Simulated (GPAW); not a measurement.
# NiMoIrPdW: relaxation of cell and atoms with PBE

NiMoIrPdW:

```
Ni Mo Pd Ir W
1.0
    -1.37004    1.37004    9.71647
     1.37004   -1.37004    9.71647
     1.37004    1.37004   -9.71647
Ni Mo Pd Ir W
1 1 1 1 1
Direct
  0.19862 0.19862 0.00000
  0.60922 0.60922 0.00000
  0.79310 0.79310 0.00000
  0.39944 0.39944 0.00000
  0.99565 0.99565 0.00000
```

The cell was built by a generator and needn't be a form met in nature.

| Quantity | Value |
| --- | --- |
| Program | GPAW 26.7.0 |
| Task | relaxation of cell and atoms |
| Functional | PBE |
| Potentials or basis | GPAW PAW data sets (gpaw-data 1.2.1) |
| Cutoff | 600 eV |
| Basis | pw |
| k mesh | 10 × 10 × 10 |
| Occupations | fermi-dirac, width 0.05 eV |
| Spin | collinear spin, ferromagnetic start |
| Starting moments | [1.0, 1.0, 0.0, 0.6, 0.0] μB |
| Target pressure | -1 GPa |
| Ranks | 4 |
| Maxiter | 150 |
| Optimizer | FIRE |
| Fmax | 0.05 eV/Å |
| Max steps | 40 |
| Target pressure | -1 GPa |
| Convergence | density=1e-05 forces=0.0001 |

* Relaxed volume: 14.67 Å³/atom
* Relaxed cell: a = 9.953 Å, b = 9.953 Å, c = 9.953 Å, α = 164.17°, β = 164.17°, γ = 22.46°
* Space group after relaxing (to 0.05 Å): I4mm (No. 107)
* Energy change on relaxing (the enthalpy is what falls): +0.1 meV/atom
* Ionic steps: 8
* Pressure after relaxing: -1.4 GPa
* Largest force after relaxing: 0.026 eV/Å
* Band gap on the k mesh: none (metal or under the smearing width)
* Net moment: 0.00 μB per cell

Forces on the atoms (eV/Å):
```
Ni   0.000  0.000  0.012
Mo   0.000  0.000 -0.010
Pd   0.000  0.000 -0.026
Ir   0.000  0.000  0.010
W    0.000  0.000  0.013
```

Stress tensor (GPa, compression positive):
```
-1.51  0.00  0.00
 0.00 -1.51  0.00
 0.00  0.00 -1.13
```

The path:
```tsv
step	energy change (eV)	largest force (eV/Å)	pressure (GPa)	volume (Å³)
1	0.0000	0.0740	-0.14	72.95
2	-0.0001	0.0655	-0.27	72.99
3	-0.0003	0.0496	-0.52	73.05
4	-0.0002	0.0303	-0.82	73.13
5	0.0001	0.0547	-1.10	73.22
6	0.0003	0.0586	-1.31	73.29
7	0.0004	0.0416	-1.40	73.33
8	0.0003	0.0257	-1.38	73.35
```

Final structure:
```
Ni Mo Pd Ir W
1.0
    -1.37052    1.37052    9.76252
     1.37052   -1.37052    9.76252
     1.37052    1.37052   -9.76252
Ni Mo Pd Ir W
1 1 1 1 1
Direct
  0.19837 0.19837 0.00000
  0.60888 0.60888 0.00000
  0.79368 0.79368 0.00000
  0.39949 0.39949 0.00000
  0.99561 0.99561 0.00000
```

Levels at points of the mesh, in eV from the Fermi level:
Spin up:
```tsv
k point	band 35	band 36	band 37	band 38	band 39	band 40	band 41	band 42
(0.00, 0.00, 0.00)	-0.87	-0.87	-0.62	0.15	0.24	1.11	1.29	1.29
(0.50, 0.00, 0.50)	-1.06	-0.86	-0.75	0.41	0.63	0.84	1.24	1.41
(0.50, 0.50, 0.00)	0.14	0.30	1.91	1.92	2.37	2.77	2.89	4.78
(0.50, 0.50, 0.50)	-0.67	-0.67	-0.63	-0.06	0.24	0.30	1.13	1.13
```
Spin down:
```
           k point  band 34  band 35  band 36  band 37  band 38  band 39  band 40  band 41  band 42  band 43
(0.00, 0.00, 0.00)    -1.04    -0.87    -0.87    -0.62     0.15     0.24     1.11     1.29     1.29     1.91
(0.50, 0.00, 0.50)    -1.15    -1.06    -0.86    -0.75     0.41     0.63     0.84     1.24     1.41     2.76
(0.50, 0.50, 0.00)     0.13     0.14     0.30     1.91     1.92     2.37     2.77     2.89     4.78     4.96
(0.50, 0.50, 0.50)    -1.09    -0.67    -0.67    -0.63    -0.06     0.24     0.30     1.13     1.13     3.09
```

It took 70 min on 4 MPI ranks on AMD EPYC 9R45 96-Core Processor (Zen 5), on a shared host, peak memory 1.3 GiB a rank.

Caveat: each step starts from the last one's moments, so a moment once lost doesn't come back; the stock nickel data set gives pressures a few GPa off other programs; the real-space grid changes only in steps as the cell moves; the program warned that so skewed a cell can give wrong results. The run has no spin-orbit coupling, so splittings on Ir, W are missing.
